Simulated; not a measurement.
# Y2SiF2: what a guessed cell relaxes into, part 3 of 3

Aim: relax a trial structure of Y2SiF2 and see where it ends.

DFT PBE, scalar-relativistic, plane waves, PAW. The steps go on from the part before.

### Step 6. Relaxation on the finer mesh

The end of the coarse run is made exact in the group found at a tolerance of 0.06 Å and reduced to its primitive cell.

input.yaml

```yaml
crystal:
  lattice:
    - [4.7830317314, 0.0, 0.0]
    - [0.0, 4.7830317314, 0.0]
    - [0.0, 0.0, 4.7183293766]
  atoms:
    - { symbol: "Y", position: [0.5, 0.0, 0.0919387215] }
    - { symbol: "Y", position: [0.0, 0.5, 0.0919387215] }
    - { symbol: Si, position: [0.5, 0.5, 0.7709014487] }
    - { symbol: F, position: [0.0, 0.0, 0.1541822289] }
    - { symbol: F, position: [0.5, 0.5, 0.3673073295] }
basis:
  ecutwfc: 420
kpoints:
  mp_grid: { grid: [8, 8, 8] }
hamiltonian:
  xc: pbe
scf:
  occupations: { method: gaussian, width: 0.1 }
output:
  forces: true
  stress: true
  eigenvalues: true
relax:
  adjacent_minimum: "off"
  f_tol: 0.01
  max_steps: 80
  cell: { stress_tol: 0.05 }
```

Started as:

```
$ dft run input.yaml --threads 1 --pin off --max-ram 2560MiB --backend cpu --events-out ev --progress --plain --runs-dir out
```

What it wrote:

```text
Warning: RAYON_NUM_THREADS=1 ignored (pool sized by the plan → 1); use --threads N
Engine: dft, aarch64-unknown-linux-gnu
Pseudopotentials: kind: paw
Pseudopotential: Y, paw, valence charge 11, recommended cutoff 420 eV (normal), Y.paw
Pseudopotential: Si, paw, valence charge 4, recommended cutoff 420 eV (normal), Si.paw
Pseudopotential: F, paw, valence charge 7, recommended cutoff 420 eV (normal), F.paw
Functional definition: PBE
  parameter kappa = 0.804
  parameter beta = 0.06672455060314922
  exchange = pbe_x(kappa = kappa, mu = beta*pi^2/3)
  correlation = pbe_c(beta = beta)
Crystal: 5 atoms, lattice volume = 107.943 Å³
Basis set: ecut = 420 eV, 2103 PW (Γ), exchange–correlation on 64×64×64 points (8 copies of the dense FFT grid, shifted against one another)
Bands: 25, of which v1, the nominal top of the filled ones, is band 20 counted from 1 (19 counted from 0)
Symmetry: 8 space group operations
Space group: P4mm (ITA 99), of the structure as read, at distance tolerance 4.8e-5 Å
k-points: 75 of 512 (time reversal used)
Non-local potential: Y, projectors of the file, l = 0: 3, l = 1: 2, l = 2: 2, l = 3: 1
Non-local potential: Si, projectors of the file, l = 0: 2, l = 1: 2, l = 2: 2
Non-local potential: F, projectors of the file, l = 0: 2, l = 1: 2, l = 2: 1
PAW form: soft (Blöchl's): semilocal exchange-correlation on the pseudo side does not see the compensation charge
PAW one-centre angular grid: Y, 590 points (default); XC on 64 Gauss nodes
PAW one-centre angular grid: Si, 110 points (default); XC on 64 Gauss nodes
PAW one-centre angular grid: F, 110 points (default); XC on 64 Gauss nodes
Initial density: superposition of atomic densities (neutral atoms: chi_scale 0, normalization atom), corrected by the library's trained network
Initial wavefunctions: pseudopotential atomic-orbital guess
Functional: x = pbe(κ = 0.804, μ = 0.2195149727645171), c = pbe(β = 0.06672455060314922)
SCF iter   1: F=—  HF=-9952.754497 eV  |F-HF|=—  |Δ(HF+E_count)|=         —  Δρ=4.07e-3  dr2=1.53e-2  ethr=1.77e-3  ⟨swp⟩=5.2  Hψ=8189  notcnv=0
preconditioner: auto → LDOS  [metal: Δε(μ)=0.014 eV  Ē_g=7.504 eV  σ=0.100 eV  W_gap=0.08  n_scr=26 (ndim 8)  ℏωp=16.0 eV  f_vac=0.028  D(μ)=2.39/eV (n_scr^D=18)  β→1.0]
SCF iter   2: F=—  HF=-9952.753860 eV  |F-HF|=—  |Δ(HF+E_count)|=   6.36e-4  Δρ=1.39e-3  dr2=1.35e-3  ethr=3.82e-5  ⟨swp⟩=2.0  Hψ=3395  notcnv=0
SCF iter   3: F=—  HF=-9952.753908 eV  |F-HF|=—  |Δ(HF+E_count)|=   4.82e-5  Δρ=6.67e-4  dr2=2.95e-4  ethr=3.38e-6  ⟨swp⟩=2.0  Hψ=3196  notcnv=0
SCF iter   4: F=—  HF=-9952.753893 eV  |F-HF|=—  |Δ(HF+E_count)|=   1.50e-5  Δρ=2.68e-4  dr2=5.06e-5  ethr=7.37e-7  ⟨swp⟩=2.0  Hψ=3089  notcnv=0
SCF iter   5: F=—  HF=-9952.754627 eV  |F-HF|=—  |Δ(HF+E_count)|=   7.34e-4  Δρ=6.24e-5  dr2=3.69e-6  ethr=1.27e-7  ⟨swp⟩=2.0  Hψ=2928  notcnv=0
SCF iter   6: F=—  HF=-9952.754628 eV  |F-HF|=—  |Δ(HF+E_count)|=   7.97e-7  Δρ=1.77e-5  dr2=4.65e-7  ethr=9.22e-9  ⟨swp⟩=2.0  Hψ=2594  notcnv=0
SCF iter   7: F=-9952.754628 eV  HF=-9952.754628 eV  |F-HF|=4.56e-9  |Δ(HF+E_count)|=   8.02e-8  Δρ=3.95e-6  dr2=2.04e-8  ethr=2.50e-10  ⟨swp⟩=6.8  Hψ=7816  notcnv=0
SCF 1 converged in 7 iterations: F = -9952.754628 eV  dr2 = 2.04e-8
relax step   1: F+E_penalty+E_count = -9952.75462833 eV  Δ(F+E_penalty+E_count) = +0.000e0 eV  max|allowed force component| = 7.270e-2 eV/Å  Δτ_max = 0.0000 Å  P = +0.313 GPa  Ω = 107.943 Å³  (7 SCF iters, dr2 threshold 1.00e-7 eV, accepted)
Crystal: 5 atoms, lattice volume = 108.915 Å³
Basis set: ecut = 420 eV, 2107 PW (Γ), exchange–correlation on 64×64×64 points (8 copies of the dense FFT grid, shifted against one another)
Initial density: handed on by an earlier stage of this run
Initial wavefunctions: those handed on with the density
iter 1 solved again at ethr=2.92e-5 eV; its pass at ethr=3.10e-3 eV (dr2=1.17e-2 eV) is discarded
SCF iter   1: F=—  HF=-9952.757180 eV  |F-HF|=—  |Δ(HF+E_count)|=         —  Δρ=3.81e-3  dr2=1.20e-2  ethr=2.92e-5  ⟨swp⟩=1.8  Hψ=9787  notcnv=0
preconditioner: auto → LDOS  [metal: Δε(μ)=0.006 eV  Ē_g=7.466 eV  σ=0.100 eV  W_gap=0.03  n_scr=26 (ndim 8)  ℏωp=15.9 eV  f_vac=0.029  D(μ)=2.38/eV (n_scr^D=18)  β→1.0]
SCF iter   2: F=—  HF=-9952.754050 eV  |F-HF|=—  |Δ(HF+E_count)|=   3.13e-3  Δρ=2.20e-3  dr2=3.95e-3  ethr=2.92e-5  ⟨swp⟩=2.0  Hψ=3232  notcnv=0
SCF iter   3: F=—  HF=-9952.752829 eV  |F-HF|=—  |Δ(HF+E_count)|=   1.22e-3  Δρ=4.19e-4  dr2=1.48e-4  ethr=9.88e-6  ⟨swp⟩=2.0  Hψ=3149  notcnv=0
SCF iter   4: F=—  HF=-9952.753572 eV  |F-HF|=—  |Δ(HF+E_count)|=   7.43e-4  Δρ=2.04e-4  dr2=3.06e-5  ethr=3.69e-7  ⟨swp⟩=2.0  Hψ=3197  notcnv=0
SCF iter   5: F=—  HF=-9952.753569 eV  |F-HF|=—  |Δ(HF+E_count)|=   2.83e-6  Δρ=5.45e-5  dr2=2.63e-6  ethr=7.65e-8  ⟨swp⟩=2.0  Hψ=2865  notcnv=0
SCF iter   6: F=-9952.753570 eV  HF=-9952.753570 eV  |F-HF|=1.28e-7  |Δ(HF+E_count)|=   5.28e-7  Δρ=1.32e-5  dr2=1.65e-7  ethr=1.02e-9  ⟨swp⟩=6.0  Hψ=8319  notcnv=0
SCF 2 converged in 6 iterations: F = -9952.753570 eV  dr2 = 1.65e-7
relax step   2: F+E_penalty+E_count = -9952.75357010 eV  Δ(F+E_penalty+E_count) = +1.058e-3 eV  max|allowed force component| = 9.873e-2 eV/Å  Δτ_max = 0.0242 Å  P = +0.024 GPa  Ω = 108.915 Å³  energy of the carried Pulay correction = -1.349e-3 eV  (6 SCF iters, dr2 threshold 4.07e-7 eV, accepted)
Crystal: 5 atoms, lattice volume = 108.711 Å³
iter 1 solved again at ethr=6.51e-6 eV; its pass at ethr=3.10e-3 eV (dr2=2.60e-3 eV) is discarded
SCF iter   1: F=—  HF=-9952.755152 eV  |F-HF|=—  |Δ(HF+E_count)|=         —  Δρ=1.80e-3  dr2=2.70e-3  ethr=6.51e-6  ⟨swp⟩=2.9  Hψ=9901  notcnv=0
preconditioner: auto → LDOS  [metal: Δε(μ)=0.005 eV  Ē_g=7.457 eV  σ=0.100 eV  W_gap=0.03  n_scr=26 (ndim 8)  ℏωp=15.9 eV  f_vac=0.028  D(μ)=2.43/eV (n_scr^D=18)  β→1.0]
SCF iter   2: F=—  HF=-9952.754457 eV  |F-HF|=—  |Δ(HF+E_count)|=   6.96e-4  Δρ=9.90e-4  dr2=8.68e-4  ethr=6.51e-6  ⟨swp⟩=2.0  Hψ=3228  notcnv=0
SCF iter   3: F=—  HF=-9952.754176 eV  |F-HF|=—  |Δ(HF+E_count)|=   2.81e-4  Δρ=1.49e-4  dr2=2.08e-5  ethr=2.17e-6  ⟨swp⟩=2.0  Hψ=3038  notcnv=0
SCF iter   4: F=—  HF=-9952.754942 eV  |F-HF|=—  |Δ(HF+E_count)|=   7.67e-4  Δρ=7.24e-5  dr2=4.10e-6  ethr=5.21e-8  ⟨swp⟩=2.0  Hψ=3226  notcnv=0
SCF iter   5: F=—  HF=-9952.754942 eV  |F-HF|=—  |Δ(HF+E_count)|=   1.80e-7  Δρ=3.10e-5  dr2=6.53e-7  ethr=1.02e-8  ⟨swp⟩=2.0  Hψ=3099  notcnv=0
SCF iter   6: F=-9952.754942 eV  HF=-9952.754942 eV  |F-HF|=1.39e-8  |Δ(HF+E_count)|=   6.14e-8  Δρ=6.39e-6  dr2=2.72e-8  ethr=1.25e-9  ⟨swp⟩=5.0  Hψ=7520  notcnv=0
SCF 3 converged in 6 iterations: F = -9952.754942 eV  dr2 = 2.72e-8
relax step   3: F+E_penalty+E_count = -9952.75494224 eV  Δ(F+E_penalty+E_count) = -1.372e-3 eV  max|allowed force component| = 1.304e-2 eV/Å  Δτ_max = 0.0119 Å  P = -0.005 GPa  Ω = 108.711 Å³  energy of the carried Pulay correction = -1.067e-3 eV  (6 SCF iters, dr2 threshold 5.00e-7 eV, accepted)
Crystal: 5 atoms, lattice volume = 108.681 Å³
iter 1 solved again at ethr=5.24e-8 eV; its pass at ethr=3.10e-3 eV (dr2=2.10e-5 eV) is discarded
SCF iter   1: F=—  HF=-9952.754233 eV  |F-HF|=—  |Δ(HF+E_count)|=         —  Δρ=1.52e-4  dr2=2.23e-5  ethr=5.24e-8  ⟨swp⟩=1.0  Hψ=8396  notcnv=0
preconditioner: auto → LDOS  [metal: Δε(μ)=0.053 eV  Ē_g=7.455 eV  σ=0.100 eV  W_gap=0.28  n_scr=26 (ndim 8)  ℏωp=15.9 eV  f_vac=0.028  D(μ)=2.42/eV (n_scr^D=18)  β→1.0]
SCF iter   2: F=—  HF=-9952.754993 eV  |F-HF|=—  |Δ(HF+E_count)|=   7.61e-4  Δρ=9.71e-5  dr2=7.24e-6  ethr=5.24e-8  ⟨swp⟩=2.0  Hψ=3234  notcnv=0
SCF iter   3: F=—  HF=-9952.754991 eV  |F-HF|=—  |Δ(HF+E_count)|=   2.62e-6  Δρ=1.99e-5  dr2=3.02e-7  ethr=1.81e-8  ⟨swp⟩=2.0  Hψ=3225  notcnv=0
SCF iter   4: F=—  HF=-9952.754991 eV  |F-HF|=—  |Δ(HF+E_count)|=   2.82e-8  Δρ=7.34e-6  dr2=4.42e-8  ethr=7.54e-10  ⟨swp⟩=2.0  Hψ=2984  notcnv=0
SCF iter   5: F=-9952.754991 eV  HF=-9952.754991 eV  |F-HF|=1.86e-10  |Δ(HF+E_count)|=   3.93e-9  Δρ=2.27e-6  dr2=4.45e-9  ethr=2.66e-11  ⟨swp⟩=4.9  Hψ=6725  notcnv=0
SCF 4 converged in 5 iterations: F = -9952.754991 eV  dr2 = 4.45e-9
relax step   4: F+E_penalty+E_count = -9952.75499085 eV  Δ(F+E_penalty+E_count) = -4.861e-5 eV  max|allowed force component| = 8.873e-3 eV/Å  Δτ_max = 0.0012 Å  P = +0.009 GPa  Ω = 108.681 Å³  energy of the carried Pulay correction = -1.025e-3 eV  (5 SCF iters, dr2 threshold 1.06e-8 eV, accepted)
Basis set: ecut = 420 eV, 2107 PW (Γ), exchange–correlation on 72×72×64 points (8 copies of the dense FFT grid, shifted against one another)
Initial wavefunctions: pseudopotential atomic-orbital guess (no wavefunctions were taken with the density)
iter 1 solved again at ethr=8.17e-8 eV; its pass at ethr=3.10e-3 eV (dr2=3.27e-5 eV) is discarded
SCF iter   1: F=—  HF=-9952.755885 eV  |F-HF|=—  |Δ(HF+E_count)|=         —  Δρ=4.38e-5  dr2=2.87e-7  ethr=8.17e-8  ⟨swp⟩=3.4  Hψ=13117  notcnv=0
preconditioner: auto → LDOS  [metal: Δε(μ)=0.053 eV  Ē_g=7.456 eV  σ=0.100 eV  W_gap=0.28  n_scr=26 (ndim 8)  ℏωp=15.9 eV  f_vac=0.028  D(μ)=2.42/eV (n_scr^D=18)  β→1.0]
SCF iter   2: F=—  HF=-9952.756035 eV  |F-HF|=—  |Δ(HF+E_count)|=   1.50e-4  Δρ=1.70e-5  dr2=1.42e-7  ethr=7.18e-10  ⟨swp⟩=2.4  Hψ=3429  notcnv=0
SCF iter   3: F=—  HF=-9952.756035 eV  |F-HF|=—  |Δ(HF+E_count)|=   8.82e-9  Δρ=6.42e-6  dr2=2.45e-8  ethr=3.55e-10  ⟨swp⟩=2.0  Hψ=3186  notcnv=0
SCF iter   4: F=—  HF=-9952.756035 eV  |F-HF|=—  |Δ(HF+E_count)|=   1.57e-9  Δρ=1.33e-6  dr2=8.51e-10  ethr=6.12e-11  ⟨swp⟩=2.0  Hψ=2868  notcnv=0
SCF iter   5: F=-9952.756035 eV  HF=-9952.756035 eV  |F-HF|=3.46e-11  |Δ(HF+E_count)|=  4.44e-10  Δρ=2.69e-7  dr2=3.48e-11  ethr=1.00e-12  ⟨swp⟩=3.5  Hψ=7785  notcnv=0
SCF 5 converged in 5 iterations: F = -9952.756035 eV  dr2 = 3.48e-11
relax step   5: F+E_penalty+E_count = -9952.75603492 eV  Δ(F+E_penalty+E_count) = -1.044e-3 eV  max|allowed force component| = 8.890e-3 eV/Å  Δτ_max = 0.0000 Å  P = +0.030 GPa  Ω = 108.681 Å³  stress off target by 4.65e-2 GPa  SCF on the basis re-selected at this cell (its energy is not comparable with the rows above)  (5 SCF iters)
basis re-selected at this cell: Δ(F+E_penalty+E_count) = -1.044e-3 eV, ΔP = +0.021 GPa vs the last step (what re-selecting the basis moved, of the pressure what is left beyond the Pulay correction that the steps carried, after the strain that the cell walked since its last selection, with what the two solves' SCF thresholds leave and, on support functions, any second-order correction that the steps lacked; it is no measure of the basis error at this ecutwfc). The dense FFT grid was sized anew with the basis: this SCF ran on 36×36×32 points, the steps before it on 32×32×32, so part of this shift can come from that change (see relax.cell in the input reference). This SCF's stress stands 4.65e-2 GPa from its target on what of the cell is left free (relax.cell.stress_tol is 5.00e-2 GPa) and its largest allowed force component is 8.89e-3 eV/Å (relax.f_tol is 1.00e-2 eV/Å): within both
SCF converged after 5 iterations
Free energy (F): -9952.756035 eV
Harris-Foulkes:  -9952.756035 eV  (|F-HF|=3.46e-11)
Internal energy: -9952.743953 eV  (E = F + TS)
E sigma→0 (E₀):  -9952.749994 eV
Entropy (-TS):   -0.012082 eV (-2.416 meV/atom)
Fermi energy:    8.129689 eV
--- Per-component energies (eV) ---
  E_band       = -350.607364
  E_kinetic    = 1065.306278
  E_local      = -3003.031253  (includes V_loc(G=0)·N_el)
  E_nonlocal   = 272.232587
  E_hartree    = 1102.773550
  E_xc         = -562.104703
  E_vxc        = -650.321975  (∫ρ·V_xc dr)
  E_paw        = -6563.943390  (= ΣΔE_a)
  E_vpaw       = -240.344236  (= ΣTr[D̂ρ^β])
  E_aug_tail   = 0.004112  (compensation charges beyond the density's cutoff)
  E_ewald      = -2263.981132
  E_smearing   = -0.012082  (= −TS)
  E_closure    = 0.000000  (closes the sum)
  Σ components = -9952.756035   (vs F -9952.756035, Δ=0.00e0)
--- Forces (eV/Å), atoms counted from 1 ---
  atom   1  Y     -0.00000000     0.00000000    -0.00059049
  atom   2  Y      0.00000000     0.00000000    -0.00059049
  atom   3  Si    -0.00000000     0.00000000     0.00888888
  atom   4  F     -0.00000000     0.00000000     0.00076249
  atom   5  F      0.00000000     0.00000000    -0.00847412
  max |Σ_I F_I| component: 3.73e-6 eV/Å
--- Stress (GPa, compression-positive) ---
        0.022477       0.000000       0.000000
        0.000000       0.022477       0.000000
        0.000000       0.000000       0.046482
  P = ⅓ Tr σ = 0.0305 GPa (0.305 kbar)
--- Band table (eV; the first three rows and the last of 75) ---
  k-point 0: bands = ["-35.2998", "-35.2051", "-18.4396", "-17.8998", "-15.5974", "-15.5974", "-15.3002", "-15.2227", "-15.0364", "-15.0364", "-0.8759", "0.1086", "0.1086", "0.5061", "0.7236", "0.7236", "1.1983", "7.0855", "7.0967", "7.0967", "7.1416", "9.0497", "9.5256", "10.6703", "10.6703"]
  k-point 1: bands = ["-35.2997", "-35.2050", "-18.4395", "-17.9000", "-15.5971", "-15.5971", "-15.3009", "-15.2245", "-15.0362", "-15.0362", "-1.0449", "0.1089", "0.1089", "0.4966", "0.7160", "0.7160", "1.4971", "7.0680", "7.0680", "7.1407", "7.1545", "9.2203", "9.4732", "10.6533", "10.6533"]
  k-point 2: bands = ["-35.2995", "-35.2049", "-18.4393", "-17.9004", "-15.5965", "-15.5965", "-15.3028", "-15.2289", "-15.0358", "-15.0358", "-1.3518", "0.1093", "0.1093", "0.4734", "0.6974", "0.6974", "2.1630", "7.0023", "7.0023", "7.1742", "7.1863", "9.3601", "9.7182", "10.6036", "10.6036"]
  k-point 74: bands = ["-35.2493", "-35.2493", "-18.9360", "-17.9628", "-15.3508", "-15.2968", "-15.2968", "-15.1360", "-14.9257", "-14.8745", "-1.2349", "-0.7501", "-0.7501", "0.3248", "0.6209", "0.6209", "3.1268", "6.2097", "6.2097", "8.2556", "9.3608", "9.6269", "9.6269", "10.9226", "10.9620"]
--- Relaxed structure (4 steps of the walk, 4 accepted, 1 SCFs on fresh bases) ---
  F+E_penalty+E_count = -9952.75603492 eV   max|allowed force component| = 8.890e-3 eV/Å   (the final SCF, on the basis selected at the relaxed cell)
  cell:  # Å, volume = 108.6813 Å³
    - [4.796709298407855, 0.0, 6.142651610273261e-33]
    - [0.0, 4.796709298407855, 0.0]
    - [6.059557027962313e-33, 0.0, 4.723543136026831]
  atoms:
    - { symbol: Y, position: [0.5, 0.0, 0.09089074512140052] }
    - { symbol: Y, position: [8.375303592545702e-34, 0.5, 0.09089074512140052] }
    - { symbol: Si, position: [0.5, 0.5, 0.7730511836595467] }
    - { symbol: F, position: [6.362009459722215e-34, 0.0, 0.15181804773185736] }
    - { symbol: F, position: [0.5, 0.5, 0.36961772846579494] }
```

Run time: 2.7 min. Hardware: 1 thread of Arm Neoverse N1, shared host; peak memory 0.46 GiB.

The steps of the relaxation:

| step | E - E(step 1) (eV/cell) | largest force component (eV/Å) | pressure (GPa) | volume (Å³) |
| --- | --- | --- | --- | --- |
| 1 | 0.0000 | 0.0727 | 0.31 | 107.94 |
| 2 | 0.0011 | 0.0987 | 0.02 | 108.92 |
| 3 | -0.0003 | 0.0130 | -0.01 | 108.71 |
| 4 | -0.0004 | 0.0089 | 0.01 | 108.68 |
| 5 | -0.0014 | 0.0089 | 0.03 | 108.68 |

Step 1 is the start. Step 5 repeats the geometry before it on a plane-wave basis chosen anew for that cell, so its energy need not be comparable with the rows above. The walk judges its steps with a correction for the finite basis (Pulay term) that this column leaves out, so accepted steps can climb here and lower ones be refused.

|  | before | after | change |
| --- | --- | --- | --- |
| a (Å) | 4.783 | 4.797 | +0.3 % |
| b (Å) | 4.783 | 4.797 | +0.3 % |
| c (Å) | 4.718 | 4.724 | +0.1 % |
| volume (Å³/atom) | 21.59 | 21.74 | +0.7 % |
| shortest distance (Å) | 1.904 | 1.906 | +0.1 % |
| space group (0.01 Å) | P4mm | P4mm | same |

The run keeps the 8 symmetry operations of the start, so it could not have lowered the symmetry.

### Step 7. Changing settings: pseudopotentials.kind nc, pseudopotentials.accuracy standard, dispersion d4, eigensolver.kind davidson

input.yaml

```yaml
crystal:
  lattice:
    - [4.7967092984, 0.0, 0.0]
    - [0.0, 4.7967092984, 0.0]
    - [0.0, 0.0, 4.723543136]
  atoms:
    - { symbol: "Y", position: [0.5, 0.0, 0.0908907451] }
    - { symbol: "Y", position: [0.0, 0.5, 0.0908907451] }
    - { symbol: Si, position: [0.5, 0.5, 0.7730511837] }
    - { symbol: F, position: [0.0, 0.0, 0.1518180477] }
    - { symbol: F, position: [0.5, 0.5, 0.3696177285] }
basis:
  ecutwfc: 420
kpoints:
  mp_grid: { grid: [8, 8, 8] }
hamiltonian:
  xc: pbe
  pseudopotentials: { kind: nc, accuracy: standard }
  dispersion: d4
scf:
  occupations: { method: gaussian, width: 0.1 }
  eigensolver: { kind: davidson }
output:
  forces: true
  eigenvalues: true
  stress: true
```

Started as:

```
$ dft run input.yaml --threads 1 --pin off --max-ram 2560MiB --backend cpu --events-out ev --progress --plain --runs-dir out
```

What it wrote, shortened:

```text
Warning: basis.ecutwfc = 420 eV is below the records' recommended 1142.878222 eV, and the density's cutoff is lower with it unless basis.ecutrho_ratio is high enough to keep the records' density cutoff: compare with a run at a higher cutoff
Warning: RAYON_NUM_THREADS=1 ignored (pool sized by the plan → 1); use --threads N
[...]
Pseudopotentials: kind: nc
Pseudopotential: Y, nc, valence charge 11, recommended cutoff 979.609905 eV (normal), Y.nc.paw (PseudoDojo's, or run here from an input of PseudoDojo's; its table is named by hamiltonian.pseudopotentials.accuracy)
[...]
Fermi energy:    8.317957 eV
[...]
--- Forces (eV/Å), atoms counted from 1 ---
  atom   1  Y      0.00000000     0.00000000    -0.03617848
  atom   2  Y      0.00000000     0.00000000    -0.03617848
  atom   3  Si    -0.00000000     0.00000000     0.15556269
  atom   4  F     -0.00000000     0.00000000     0.01783007
  atom   5  F      0.00000000     0.00000000    -0.10152550
[...]
--- Stress (GPa, compression-positive) ---
       -0.614159       0.000000       0.000000
        0.000000      -0.614159       0.000000
        0.000000       0.000000      -0.606982
  P = ⅓ Tr σ = -0.6118 GPa (-6.118 kbar)
--- Band table (eV; the first three rows and the last of 75) ---
[... band rows left out ...]
[...]
```

It took 66 s on 1 thread of Arm Neoverse N1, shared host; peak memory 0.32 GiB.

```csv
run,ending,energy change,pressure (GPa),gap (eV),force (eV/Å),cycles,time
step 6,converged,-,0.0,0.00,0.01,-,2.7 min
variant,converged,not comparable,-0.6,0.00,0.16,12,66 s
```

A change of potentials puts the total energy on another scale; the pressure goes from 0.0 to -0.6 GPa and the largest force goes from 0.01 to 0.16 eV/Å. The dispersion term changed too. The cutoff is far under what these potentials recommend, so these values carry a basis error that can be large.

### Step 8. Summary of results

What follows sums up all 3 parts. Changes of volume or cell count from the first structure of part 1.

| quantity | value |
| --- | --- |
| symmetry at the end (tolerance 0.05 Å) | space group P4mm (No. 99) |
| conventional cell | a = 4.797 Å, b = 4.797 Å, c = 4.724 Å, α = 90.00°, β = 90.00°, γ = 90.00° |
| volume | 21.74 Å³/atom |
| energy over the elements (uncorrected; H, N, O, F and Cl as molecules) | -1.68 eV/atom |
| gap on the mesh | none (metal) |

The space group P4mm (No. 99) is kept, and the volume per atom grows by 19.5 % from the first guess. A negative formation energy is needed for stability but isn't enough; other structures and compounds were not set against it here. No finished test with a distortion of lower symmetry is shown, so the end may be a saddle point. Other magnetic orders were not searched.
